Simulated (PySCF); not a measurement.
# C₇H₁₂O: a tour of settings, part 3 of 3

PySCF 2.14.0. Atoms count from 0.

## 5. Spin-spin couplings: PBE0/IGLO-II

The job: settings as JSON, then the geometry in Å.

```
{"job": {"kind": "j", "xc": "PBE0", "basis": "IGLO-II", "scf": {"guess": "vsap"}}, "charge": 0, "multiplicity": 1}
O     -1.751468     2.031606    -0.591589
C     -1.675159     0.914675     0.263235
C     -0.863936    -0.234930    -0.329733
C     -0.905099    -1.550015     0.475108
C      0.622562    -1.502844     0.653411
C      0.648538    -0.193056    -0.117624
C      1.690492     0.241322    -1.096655
C      1.512405     0.986005     0.196773
H     -0.855904     2.307881    -0.814038
H     -2.710052     0.595714     0.413901
H     -1.253585     1.200799     1.238281
H     -1.148653    -0.354863    -1.378481
H     -1.271928    -2.407451    -0.083572
H     -1.461771    -1.469443     1.406271
H      0.956833    -1.424742     1.687255
H      1.161001    -2.317063     0.170803
H      2.570166    -0.373716    -1.216266
H      1.367696     0.717901    -2.011305
H      1.096151     1.982330     0.171188
H      2.266562     0.860569     0.960002
```

Level: PBE0/IGLO-II indirect spin-spin coupling, non-relativistic, gas phase.

Standard output:

```text
final grid: 154128 points
cycle   1  E = -337.8717837855  dE =  8.622e+00  |g| = 5.697e+00  |ddm| = 3.232e+01
cycle   2  E = -305.3763539664  dE =  3.250e+01  |g| = 1.274e+01  |ddm| = 3.307e+01
cycle   3  E = -345.4926559438  dE = -4.012e+01  |g| = 3.840e+00  |ddm| = 9.884e+00
cycle   4  E = -347.8936025015  dE = -2.401e+00  |g| = 2.035e+00  |ddm| = 4.093e+00
cycle   5  E = -348.7490405245  dE = -8.554e-01  |g| = 4.763e-01  |ddm| = 2.787e+00
cycle   6  E = -348.7769187218  dE = -2.788e-02  |g| = 3.483e-01  |ddm| = 6.580e-01
cycle   7  E = -348.8023060907  dE = -2.539e-02  |g| = 4.236e-02  |ddm| = 2.788e-01
cycle   8  E = -348.8026337593  dE = -3.277e-04  |g| = 1.691e-02  |ddm| = 3.772e-02
cycle   9  E = -348.8026917754  dE = -5.802e-05  |g| = 4.077e-03  |ddm| = 1.612e-02
cycle  10  E = -348.8026957093  dE = -3.934e-06  |g| = 5.852e-04  |ddm| = 5.224e-03
cycle  11  E = -348.8026957810  dE = -7.168e-08  |g| = 2.213e-04  |ddm| = 9.037e-04
cycle  12  E = -348.8026957918  dE = -1.073e-08  |g| = 6.080e-05  |ddm| = 2.859e-04
cycle  13  E = -348.8026957926  dE = -8.129e-10  |g| = 1.731e-05  |ddm| = 8.229e-05
converged SCF energy = -348.8026957926

Indirect spin-spin couplings (Hz)
  i      j    bonds     total        FC       PSO       DSO        SD
  0 O    1 C    1     22.437    23.436    -0.891    -0.108         -
  0 O    2 C    2     -0.323    -0.630     0.316    -0.009         -
  0 O    3 C    3     -0.983    -1.230     0.212     0.036         -
  0 O    4 C    4     -0.179    -0.175    -0.041     0.037         -
  0 O    5 C    3     -0.400    -0.387    -0.011    -0.001         -
  0 O    8 H    1    -63.756   -51.887   -11.448    -0.420         -
  0 O    9 H    2    -12.271   -11.622    -0.729     0.080         -
  0 O   10 H    2     -2.596    -2.136    -0.607     0.146         -
  0 O   11 H    3     -1.698    -1.656     0.010    -0.052         -
  0 O   12 H    4      0.156     0.102    -0.094     0.148         -
  0 O   13 H    4      0.270     0.196    -0.056     0.130         -
  0 O   18 H    5     -0.152    -0.151     0.129    -0.131         -
  1 C    2 C    1     34.090    34.769    -0.970     0.291         -
  1 C    3 C    2      0.864     0.944    -0.121     0.041         -
  1 C    4 C    3      2.636     2.639     0.024    -0.026         -
  1 C    5 C    2     -2.719    -2.558    -0.227     0.066         -
  1 C    6 C    3      1.663     1.706    -0.012    -0.032         -
  1 C    7 C    3      3.648     3.680    -0.067     0.035         -
  1 C    8 H    2     -3.131    -3.267     0.595    -0.459         -
  1 C    9 H    1    132.454   131.621    -0.235     1.067         -
  1 C   10 H    1    129.266   128.410    -0.269     1.125         -
  1 C   11 H    2     -5.250    -5.175    -0.124     0.049         -
  1 C   12 H    3      3.981     4.007     0.199    -0.225         -
  1 C   13 H    3      8.162     8.048    -0.168     0.282         -
  1 C   15 H    4     -0.326    -0.298     0.309    -0.336         -
  1 C   16 H    4      0.546     0.574     0.281    -0.309         -
  1 C   17 H    4     -0.345    -0.318     0.022    -0.049         -
  1 C   18 H    4     -0.369    -0.367    -0.270     0.268         -
  1 C   19 H    4     -0.157    -0.127     0.129    -0.159         -
  2 C    3 C    1     26.432    25.368     0.801     0.262         -
  2 C    4 C    2     -5.180    -5.047    -0.200     0.067         -
  2 C    5 C    1     35.234    34.500     0.398     0.337         -
  2 C    6 C    2     -1.500    -1.354    -0.153     0.007         -
  2 C    7 C    2     -1.675    -1.637    -0.042     0.004         -
  2 C    8 H    3      1.199     1.248    -0.240     0.191         -
  2 C    9 H    2     -3.019    -2.912    -0.160     0.052         -
  2 C   10 H    2     -1.333    -1.263    -0.153     0.082         -
  2 C   11 H    1    128.151   126.832     0.056     1.263         -
  2 C   12 H    2     -3.685    -3.837     0.209    -0.056         -
  2 C   13 H    2     -4.200    -4.485     0.316    -0.031         -
  2 C   14 H    3      2.990     3.112     0.164    -0.286         -
  2 C   15 H    3      2.678     2.789     0.157    -0.268         -
  2 C   16 H    3      2.848     2.892     0.262    -0.306         -
  2 C   17 H    3      5.414     5.416    -0.128     0.125         -
  2 C   18 H    3      4.290     4.288    -0.071     0.073         -
  2 C   19 H    3      2.718     2.731     0.308    -0.321         -
  3 C    4 C    1     26.828    25.560     1.042     0.226         -
  3 C    5 C    2    -10.084   -10.011    -0.171     0.098         -
  3 C    6 C    3      2.694     2.748     0.010    -0.065         -
  3 C    7 C    3      1.998     2.053     0.007    -0.063         -
  3 C    8 H    4     -0.446    -0.378     0.204    -0.272         -
  3 C    9 H    3      3.793     3.773    -0.104     0.124         -
  3 C   10 H    3      0.334     0.312    -0.047     0.069         -
  3 C   11 H    2     -4.582    -4.732     0.222    -0.072         -
  3 C   12 H    1    127.209   125.818     0.476     0.915         -
  3 C   13 H    1    124.266   122.823     0.488     0.955         -
  3 C   14 H    2     -4.449    -4.644     0.343    -0.148         -
  3 C   15 H    2     -4.491    -4.693     0.356    -0.153         -
  3 C   16 H    4     -0.346    -0.320     0.228    -0.254         -
  3 C   17 H    4     -0.348    -0.320     0.233    -0.261         -
  3 C   18 H    4     -0.313    -0.279     0.234    -0.269         -
  3 C   19 H    4     -0.320    -0.295     0.225    -0.250         -
  4 C    5 C    1     34.678    33.953     0.427     0.298         -
  4 C    6 C    2     -1.573    -1.440    -0.121    -0.012         -
  4 C    7 C    2     -1.441    -1.307    -0.127    -0.007         -
  4 C    9 H    4     -0.488    -0.468     0.237    -0.257         -
  4 C   10 H    4     -0.355    -0.341    -0.043     0.029         -
  4 C   11 H    3      2.407     2.510     0.179    -0.281         -
  4 C   12 H    2     -4.119    -4.300     0.340    -0.159         -
  4 C   13 H    2     -4.417    -4.603     0.317    -0.131         -
  4 C   14 H    1    124.545   123.153     0.434     0.958         -
  4 C   15 H    1    125.044   123.656     0.436     0.952         -
  4 C   16 H    3      5.833     5.830    -0.055     0.058         -
  4 C   17 H    3      3.182     3.226     0.319    -0.363         -
  4 C   18 H    3      3.022     3.064     0.310    -0.352         -
  4 C   19 H    3      6.037     6.033    -0.076     0.079         -
  5 C    6 C    1     13.206    14.154    -1.211     0.263         -
  5 C    7 C    1     13.174    14.083    -1.178     0.268         -
  5 C    9 H    3     10.034    10.090     0.237    -0.293         -
  5 C   10 H    3      5.075     5.051    -0.280     0.305         -
  5 C   11 H    2     -4.844    -5.019     0.065     0.111         -
  5 C   12 H    3      5.178     5.287     0.128    -0.238         -
  5 C   13 H    3      3.309     3.426     0.086    -0.203         -
  5 C   14 H    2     -6.142    -6.330     0.169     0.019         -
  5 C   15 H    2     -6.032    -6.225     0.176     0.017         -
  5 C   16 H    2     -2.960    -3.027     0.199    -0.133         -
  5 C   17 H    2     -2.621    -2.669     0.163    -0.114         -
  5 C   18 H    2     -2.441    -2.516     0.188    -0.113         -
  5 C   19 H    2     -2.817    -2.904     0.195    -0.108         -
  6 C    7 C    1     10.706    11.106    -0.596     0.196         -
  6 C    9 H    4      0.569     0.594     0.309    -0.333         -
  6 C   11 H    3      4.492     4.499    -0.104     0.097         -
  6 C   14 H    3      2.581     2.647     0.211    -0.276         -
  6 C   15 H    3      5.601     5.602    -0.053     0.051         -
  6 C   16 H    1    148.657   147.281     0.463     0.912         -
  6 C   17 H    1    147.287   145.867     0.491     0.929         -
  6 C   18 H    2     -2.771    -2.871     0.375    -0.276         -
  6 C   19 H    2     -2.816    -2.920     0.398    -0.293         -
  7 C   11 H    3      1.982     2.020     0.231    -0.269         -
  7 C   14 H    3      5.758     5.755    -0.066     0.070         -
  7 C   15 H    3      2.725     2.794     0.204    -0.273         -
  7 C   16 H    2     -2.786    -2.880     0.391    -0.297         -
  7 C   17 H    2     -2.763    -2.864     0.384    -0.283         -
  7 C   18 H    1    144.309   142.774     0.548     0.987         -
  7 C   19 H    1    149.481   148.109     0.438     0.935         -
  8 H    9 H    3     13.973    14.146     4.213    -4.387         -
  8 H   10 H    3      0.777     1.012     0.591    -0.826         -
  8 H   11 H    4     -0.433    -0.298    -0.419     0.284         -
  8 H   17 H    6      0.204    -0.008    -1.971     2.182         -
  8 H   18 H    6      0.310    -0.205    -3.762     4.277         -
  9 H   10 H    2    -11.575   -11.494     1.676    -1.757         -
  9 H   11 H    3      2.083     2.170     0.296    -0.383         -
  9 H   12 H    4     -0.364    -0.296     0.224    -0.292         -
  9 H   13 H    4     -0.275    -0.366    -1.229     1.319         -
  9 H   16 H    5      0.500     0.597     1.283    -1.380         -
 10 H   11 H    3      8.523     8.718     2.308    -2.503         -
 10 H   12 H    4     -0.499    -0.395     1.366    -1.470         -
 10 H   13 H    4     -0.255    -0.340    -1.132     1.216         -
 11 H   12 H    3      9.359     9.355    -0.477     0.481         -
 11 H   13 H    3      5.619     5.760     1.910    -2.051         -
 11 H   14 H    4     -1.609    -1.410     1.969    -2.168         -
 11 H   16 H    4     -0.484    -0.401     0.773    -0.856         -
 11 H   17 H    4     -0.480    -0.552    -1.188     1.260         -
 11 H   18 H    4     -0.702    -0.584     0.568    -0.686         -
 12 H   13 H    2    -13.521   -13.523     2.191    -2.189         -
 12 H   14 H    3      5.096     5.256     1.955    -2.115         -
 12 H   15 H    3      9.515     9.546    -0.227     0.196         -
 12 H   16 H    5     -0.160    -0.065     0.658    -0.753         -
 12 H   17 H    5     -0.164    -0.067     0.684    -0.781         -
 13 H   14 H    3      9.872     9.888    -0.330     0.314         -
 13 H   15 H    3      5.565     5.721     1.990    -2.146         -
 13 H   18 H    5     -0.155    -0.051     0.695    -0.800         -
 13 H   19 H    5     -0.156    -0.061     0.610    -0.705         -
 14 H   15 H    2    -13.497   -13.510     2.136    -2.123         -
 14 H   16 H    4     -0.678    -0.582     0.466    -0.562         -
 14 H   18 H    4     -0.298    -0.207     0.874    -0.964         -
 14 H   19 H    4     -0.522    -0.590    -1.154     1.222         -
 15 H   16 H    4     -0.525    -0.580    -1.058     1.113         -
 15 H   17 H    4     -0.361    -0.266     0.930    -1.025         -
 15 H   19 H    4     -0.681    -0.587     0.441    -0.535         -
 16 H   17 H    2     -8.097    -8.121     2.755    -2.731         -
 16 H   18 H    3      5.460     5.578     2.446    -2.564         -
 16 H   19 H    3      8.994     9.065     0.168    -0.239         -
 17 H   18 H    3      9.079     9.139     0.091    -0.151         -
 17 H   19 H    3      6.249     6.368     2.523    -2.643         -
 18 H   19 H    2     -8.523    -8.579     2.612    -2.556         -
```

It took 3 min on 1 thread, shared host.

In short: J(C7,H19) 149.5 Hz, J(C6,H16) 148.7 Hz, J(C6,H17) 147.3 Hz.

## 6. Shielding tensors: BP86/IGLO-II

The job, as its differences from that of step 5:

```diff
@@ -1,2 +1,2 @@
-{"job": {"kind": "j", "xc": "PBE0", "basis": "IGLO-II", "scf": {"guess": "vsap"}}, "charge": 0, "multiplicity": 1}
+{"job": {"kind": "nmr", "xc": "BP86", "basis": "IGLO-II", "pop": true, "scf": {"aux": "def2-qzvpp-jkfit"}}, "charge": 0, "multiplicity": 1}
 O     -1.751468     2.031606    -0.591589
```

With the program's defaults for keys left out, this is: GIAO BP86/IGLO-II NMR shielding, non-relativistic, gas phase.

Standard output:

```text
final grid: 154128 points
cycle   1  E = -349.0400602454  dE =  9.279e-01  |g| = 8.785e-01  |ddm| = 3.444e+00
cycle   2  E = -348.6978516238  dE =  3.422e-01  |g| = 1.571e+00  |ddm| = 2.725e+00
cycle   3  E = -349.1997586093  dE = -5.019e-01  |g| = 1.878e-01  |ddm| = 2.157e+00
cycle   4  E = -349.2055116165  dE = -5.753e-03  |g| = 8.430e-02  |ddm| = 2.159e-01
cycle   5  E = -349.2070266441  dE = -1.515e-03  |g| = 1.621e-02  |ddm| = 8.009e-02
cycle   6  E = -349.2070667895  dE = -4.015e-05  |g| = 9.238e-03  |ddm| = 2.414e-02
cycle   7  E = -349.2070861305  dE = -1.934e-05  |g| = 1.028e-03  |ddm| = 8.353e-03
cycle   8  E = -349.2070863398  dE = -2.093e-07  |g| = 4.301e-04  |ddm| = 1.816e-03
cycle   9  E = -349.2070863822  dE = -4.236e-08  |g| = 1.386e-04  |ddm| = 6.262e-04
cycle  10  E = -349.2070863865  dE = -4.354e-09  |g| = 2.802e-05  |ddm| = 1.311e-04
cycle  11  E = -349.2070863867  dE = -1.608e-10  |g| = 1.049e-05  |ddm| = 4.621e-05
converged SCF energy = -349.2070863867

GIAO shielding tensors (ppm)
atom      isotropic    diamagn.    paramagn.     s11        s22        s33       span
  0 O      278.790     386.915    -108.126    247.546    282.580    306.243     58.697
  1 C      108.124     242.683    -134.558     76.394     98.491    149.489     73.095
  2 C      136.739     244.106    -107.367    128.170    140.050    141.998     13.828
  3 C      165.805     249.535     -83.730    156.872    158.915    181.628     24.755
  4 C      154.556     245.550     -90.995    140.180    144.189    179.297     39.117
  5 C      157.048     247.695     -90.647    114.509    145.068    211.566     97.056
  6 C      166.140     253.852     -87.712    130.050    171.923    196.448     66.398
  7 C      171.410     252.889     -81.479    140.686    172.032    201.513     60.826
  8 H       32.443      33.178      -0.735     22.903     33.876     40.551     17.648
  9 H       28.400      29.712      -1.312     23.875     29.436     31.889      8.014
 10 H       27.713      31.667      -3.954     24.578     28.676     29.886      5.308
 11 H       29.462      31.804      -2.343     26.964     27.893     33.528      6.564
 12 H       29.928      30.796      -0.868     26.715     27.160     35.911      9.196
 13 H       30.624      31.481      -0.857     27.654     28.635     35.584      7.930
 14 H       30.052      31.260      -1.207     26.523     27.946     35.687      9.164
 15 H       29.993      31.074      -1.082     26.379     28.077     35.522      9.143
 16 H       31.557      31.929      -0.372     26.701     28.273     39.696     12.994
 17 H       31.614      32.429      -0.815     26.541     29.341     38.960     12.419
 18 H       31.337      33.024      -1.687     26.023     29.722     38.267     12.244
 19 H       31.858      31.994      -0.135     26.876     28.364     40.336     13.460
```

It took 2.5 min on 1 thread, shared host.

In short: δ C1 76.1, C2 47.5, C4 29.7, C5 27.2, H10 4.40, H9 3.71 ppm.

## 7. Side by side: spin-spin couplings

Couplings (Hz), with basis size and wall time:

| run | C7–H19 | C6–H16 | C6–H17 | C7–H18 | C1–H9 | C2–H11 | C1–H10 | functions | time |
| --- | --- | --- | --- | --- | --- | --- | --- | --- | --- |
| BLYP/3-21G | 121.0 | 120.1 | 119.3 | 116.8 | 111.4 | 111.4 | 107.2 | 96 | 42 s |
| PBE0/IGLO-II | 149.5 | 148.7 | 147.3 | 144.3 | 132.5 | 128.2 | 129.3 | 248 | 3 min |

## 8. Comparing the runs: NMR shifts

Shifts (ppm) of some atoms, chosen among heavy atoms and hydrogens apart, with basis size and wall time:

| run | C1 | C2 | C4 | C3 | H18 | H8 | O0 | functions | time |
| --- | --- | --- | --- | --- | --- | --- | --- | --- | --- |
| LDA/def2-SVPD | 71.8 | 42.5 | 23.1 | 12.6 | 0.92 | 0.05 | 48.5 | 259 | 2.9 min |
| BP86/IGLO-II | 76.1 | 47.5 | 29.7 | 18.5 | 0.77 | -0.33 | 55.0 | 248 | 2.5 min |

## 9. Outcome

This closing draws on all 3 parts.

| quantity | value |
| --- | --- |
| largest coupling of the table (BLYP/3-21G) | 1J(C,H) C7–H19, 121.0 Hz |
| lowest singlet (PBE/6-31G) | 6.41 eV (193 nm), f = 0.003 |
| lowest triplet | 6.07 eV |
| surface potential, least and greatest | -1.94 V and 1.78 V |
| 13C shifts against TMS (LDA/def2-SVPD) | 71.8, 42.5, 24.8, 23.1, 16.2, 12.6, 11.2 ppm |
| 1H shifts against TMS (LDA/def2-SVPD) | 4.53, 3.81, 2.75, 2.19, 2.04, 2.00, 1.48, 0.92, 0.60, 0.55, 0.30, 0.05 ppm |
| 17O shifts against H2O (LDA/def2-SVPD) | 48.5 ppm |
| range of J(C7,H19), mean over like pairs | 121.0 to 149.5 Hz |
| range of the shift of C4 | 23.1 to 29.7 ppm |

In words: Single values in the summary come from the first run of each kind that ended normally (BLYP/3-21G; PBE/6-31G; LDA/def2-SVPD), which need not be the best level. In the run at BLYP/3-21G, the largest coupling of the table is C7–H19, 121.0 Hz, of which the Fermi-contact term gives 119.1 Hz. Couplings across rotatable bonds belong to this one conformer; where others are populated, the observed values are averages. The first singlet state (HOMO→LUMO 0.99) lies at 6.41 eV and is weak. The lowest triplet lies 0.34 eV below the lowest singlet (triplets in Tamm-Dancoff, singlets in full TDDFT). States above −ε(HOMO) lie where TDDFT describes them poorly and they hang on the basis; the brightest is among them. At LDA/def2-SVPD: The widest tensor belongs to C5: span 89 ppm, with a paramagnetic part of -54 ppm. The coupling C7–H19, as a mean over pairs of its kind, runs from 121.0 Hz (BLYP/3-21G) to 149.5 Hz (PBE0/IGLO-II). Across the 2 runs the shift of C4 moves most, between 23.1 (LDA/def2-SVPD) and 29.7 ppm (BP86/IGLO-II). Couplings from bases without tight functions are rough.
